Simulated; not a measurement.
# BH4ISi: interaction energy of a dimer with the counterpoise correction in Python

How strongly do two molecules of BH4ISi bind, and how much of that is basis error? Aim: the interaction energy of a dimer with the counterpoise correction, for BH4ISi, run from a script. SMILES: [SiH3]BI.

All numbers are computed with an electronic-structure code, driven from Python. Level of theory: PBE/def2-SVP.

## Step 1: The structure

Bond lengths: Si1–B2 1.873 Å, B2–I3 2.188 Å, Si1–H4 1.426 Å, Si1–H5 1.501 Å, Si1–H6 1.515 Å, B2–H7 1.193 Å. Angles: Si1–B2–I3 118.7°, Si1–B2–H7 121.4°, I3–B2–H7 119.9°, B2–Si1–H4 110.9°, B2–Si1–H5 111.8°, B2–Si1–H6 111.4°, H4–Si1–H5 106.6°, H4–Si1–H6 109.4°, H5–Si1–H6 106.5°.

No structure file is read: the coordinates are typed or built in the script.

## Step 2: The script

bh4isi_dimer.py

```python
'''Binding of a BH4ISi dimer at a trial geometry.'''

import dft as az

FIRST = [
    ('Si', (-0.6609, 0.4441, -0.1967)),
    ('B', (0.7835, -0.5044, 0.5254)),
    ('I', (2.0073, -1.7334, -0.8086)),
    ('H', (-1.5825, -0.4378, -0.8332)),
    ('H', (-0.2159, 1.4266, -1.2401)),
    ('H', (-1.3833, 1.2447, 0.8674)),
    ('H', (1.0516, -0.4399, 1.6856)),
]
SECOND = [
    ('Si', (4.1592, 2.2648, -1.5961)),
    ('B', (3.1435, 3.8376, -1.6383)),
    ('I', (1.1956, 3.8056, -2.6346)),
    ('H', (4.4283, 1.7964, -2.9153)),
    ('H', (3.4395, 1.1563, -0.8852)),
    ('H', (5.4664, 2.4711, -0.8587)),
    ('H', (3.5315, 4.8419, -1.1255)),
]

def energy(atoms, ghosts=()):
    molecule = az.Crystal.molecule()
    for symbol, xyz in atoms:
        molecule = molecule.atom(symbol, xyz)
    calc = (
        molecule.calculation()
        .basis(gaussian='def2-SVP')
        .functional('pbe')
    )
    deck = calc.input()
    if ghosts:
        deck = deck.set(az.key.basis.gaussian.ghost_atoms, [{'symbol': s, 'position_ang': list(xyz)} for s, xyz in ghosts])
    return az.Session.from_dict(deck).plan().execute().report['free_energy_ev']


def main() -> None:
    # ghost atoms carry the functions of the partner
    both = energy(FIRST + SECOND)
    alone = energy(FIRST) + energy(SECOND)
    ghosted = energy(FIRST, SECOND) + energy(SECOND, FIRST)
    print(f'dimer {both:.6f} eV')
    print(f'interaction, uncorrected   {96.485332 * (both - alone):8.3f} kJ/mol')
    print(f'interaction, counterpoise  {96.485332 * (both - ghosted):8.3f} kJ/mol')
    print(f'basis-set superposition    {96.485332 * (alone - ghosted):8.3f} kJ/mol')


if __name__ == '__main__':
    main()
```

## Step 3: The input behind the calls

The engine receives this input (first run):

```yaml
crystal:
  periodic: [false, false, false]
  atoms:
    - { symbol: Si, position_ang: [-0.6609, 0.4441, -0.1967] }
    - { symbol: B, position_ang: [0.7835, -0.5044, 0.5254] }
    - { symbol: I, position_ang: [2.0073, -1.7334, -0.8086] }
    - { symbol: H, position_ang: [-1.5825, -0.4378, -0.8332] }
    - { symbol: H, position_ang: [-0.2159, 1.4266, -1.2401] }
    - { symbol: H, position_ang: [-1.3833, 1.2447, 0.8674] }
    - { symbol: H, position_ang: [1.0516, -0.4399, 1.6856] }
    - { symbol: Si, position_ang: [4.1592, 2.2648, -1.5961] }
    - { symbol: B, position_ang: [3.1435, 3.8376, -1.6383] }
    - { symbol: I, position_ang: [1.1956, 3.8056, -2.6346] }
    - { symbol: H, position_ang: [4.4283, 1.7964, -2.9153] }
    - { symbol: H, position_ang: [3.4395, 1.1563, -0.8852] }
    - { symbol: H, position_ang: [5.4664, 2.4711, -0.8587] }
    - { symbol: H, position_ang: [3.5315, 4.8419, -1.1255] }
basis:
  gaussian:
    orbitals: def2-SVP
hamiltonian:
  xc: pbe
```

## Step 4: The run

The run is started by

```sh
$ python bh4isi_dimer.py
```

**Question.** How large is the interaction at this pose, and how much of it is basis-set superposition?

As calculated:

| quantity | value |
| --- | --- |
| interaction energy, uncorrected | 1.767 kJ/mol |
| interaction energy, counterpoise | 3.525 kJ/mol |
| runs compared | 5 |

The pair is unbound at this geometry and level. Uncorrected it is 1.767 kJ/mol, with the counterpoise correction 3.525 kJ/mol; the difference, 1.76 kJ/mol, is the superposition error. The pose is repulsive. Reading the output:
- Total energies depend on the basis set; only differences at equal settings carry meaning.
- The dimer is a generated trial pose of unrelaxed monomers, not a minimum, so the figure is no binding energy, and the basis set is small.
- def2 sets replace the cores of elements past krypton by effective core potentials.
- This level lacks dispersion, so the attraction at long range is missing and the sign there can be wrong.

Timing: 6 timed runs behind this (inputs of 7 to 14 atoms) took 1.4 to 19 s of wall time each (median 4.3 s), on one thread of Arm Neoverse V1. The machines were shared with other jobs. The program was a development build.
